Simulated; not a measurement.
# C2H4F2Si: vertical spin-state energies in Python

Which spin state of C2H4F2Si lies lowest at this geometry? The task is vertical spin-state energies, for C2H4F2Si.

Computed with the Python package of the program. Level of theory: Hartree-Fock/6-31G*.

### Step 1. Starting point

Bond lengths: F1–C2 1.387 Å, C2–Si3 1.836 Å, C2–C4 1.482 Å, Si3–C4 1.747 Å, C4–F5 1.367 Å, C2–H6 1.092 Å, Si3–H7 1.542 Å, Si3–H8 1.471 Å, C4–H9 1.105 Å. Angles (14 of 18 angles, heavy atoms first): F1–C2–Si3 116.3°, F1–C2–C4 121.3°, Si3–C2–C4 62.4°, C2–Si3–C4 48.8°, C2–C4–Si3 68.8°, C2–C4–F5 119.1°, Si3–C4–F5 123.9°, F1–C2–H6 111.9°, Si3–C2–H6 118.7°, C4–C2–H6 118.1°, C2–Si3–H7 111.6°, C2–Si3–H8 115.3°, C4–Si3–H7 118.5°, C4–Si3–H8 123.0°.

Input file c2h4f2si.xyz:

```xyz
9

F    -1.23890   -0.95130    1.29140
C    -0.41000    0.04350    0.79440
Si    0.93640   -0.50430   -0.32760
C    -0.48330    0.46890   -0.62370
F    -0.44410    1.80290   -0.92040
H    -0.18800    0.80210    1.54820
H     2.26520    0.20990   -0.00980
H     0.98550   -1.95000   -0.59250
H    -1.33420    0.03200   -1.17710
```

### Step 2. The script

Contents of c2h4f2si_spin.py:

```python
# -*- coding: utf-8 -*-
"""Vertical spin-state energies of C2H4F2Si."""

import dft as az

BASIS = "6-31G*"
FUNCTIONAL = "hf"

geometry = az.Crystal.molecule_from_extxyz("c2h4f2si.xyz")

setup = geometry.calculation().basis(gaussian=BASIS).functional(FUNCTIONAL)
found = {}
for unpaired in [0, 2]:
    data = setup.spin("collinear", total=unpaired).run().report
    s = unpaired / 2
    found[unpaired] = data["free_energy_ev"]
    print(f"2S+1 = {unpaired + 1}: E = {found[unpaired]:.5f} eV, <S^2> = {abs(data['mean_field']['state']['spin_squared']):.3f} (pure state {s * (s + 1):.2f})")
lowest = min(found, key=found.get)
for unpaired, e in found.items():
    print(f"multiplicity {unpaired + 1}: {(e - found[lowest]):.3f} eV above the lowest")
```

### Step 3. The input behind the calls

The engine receives this input (first run):

```yaml
crystal:
  periodic: [false, false, false]
  atoms:
    - { symbol: F, position_ang: [-1.2389, -0.9513, 1.2914] }
    - { symbol: C, position_ang: [-0.41, 0.0435, 0.7944] }
    - { symbol: Si, position_ang: [0.9364, -0.5043, -0.3276] }
    - { symbol: C, position_ang: [-0.4833, 0.4689, -0.6237] }
    - { symbol: F, position_ang: [-0.4441, 1.8029, -0.9204] }
    - { symbol: H, position_ang: [-0.188, 0.8021, 1.5482] }
    - { symbol: H, position_ang: [2.2652, 0.2099, -0.0098] }
    - { symbol: H, position_ang: [0.9855, -1.95, -0.5925] }
    - { symbol: H, position_ang: [-1.3342, 0.032, -1.1771] }
basis:
  gaussian:
    orbitals: "6-31G*"
hamiltonian:
  xc: hf
magnetization:
  spin_polarized: true
  initial_magnetization: 0.0
```

### Step 4. Launch

Command:

```bash
> python c2h4f2si_spin.py
```

Standard output:

```text
2S+1 = 1: E = -15394.68175 eV, <S^2> = 0.000 (pure state 0.00)
2S+1 = 3: E = -15389.76361 eV, <S^2> = 2.024 (pure state 2.00)
multiplicity 1: 0.000 eV above the lowest
multiplicity 3: 4.918 eV above the lowest
```

Wall time 6.4 s (1 thread of Arm Neoverse V1, shared host); peak memory 0.25 GiB.

### Step 5. What changed from run to run

The engine's inputs for the other runs:

Run 2, against run 1:

```diff
@@ -20 +20 @@
-  initial_magnetization: 0.0
+  initial_magnetization: 2.0
```

### Step 6. The runs side by side

From the records of these 2 runs:

| run | 2S+1 | energy from run 1 (eV) | <S²> | SCF cycles | CPU time (s) |
| --- | --- | --- | --- | --- | --- |
| 1 | 1 | 0.0000 | 0.00 | 12 | 1.2 |
| 2 | 3 | 4.9181 | 2.02 | 126 | 4.8 |

### Step 7. Outcome

```
        quantity             value
   runs compared                 2
          lowest  run 1 (2S+1 = 1)
next above it by          4.918 eV
```

In words: In order: multiplicity 1 (+0.00 eV) and multiplicity 3 (+4.92 eV), all at the one geometry. What to keep in mind:
- The geometry is a force-field or estimated start, not a minimum of this method, and the basis set is short of its limit. All parts are taken at fixed geometry, without zero-point energy.
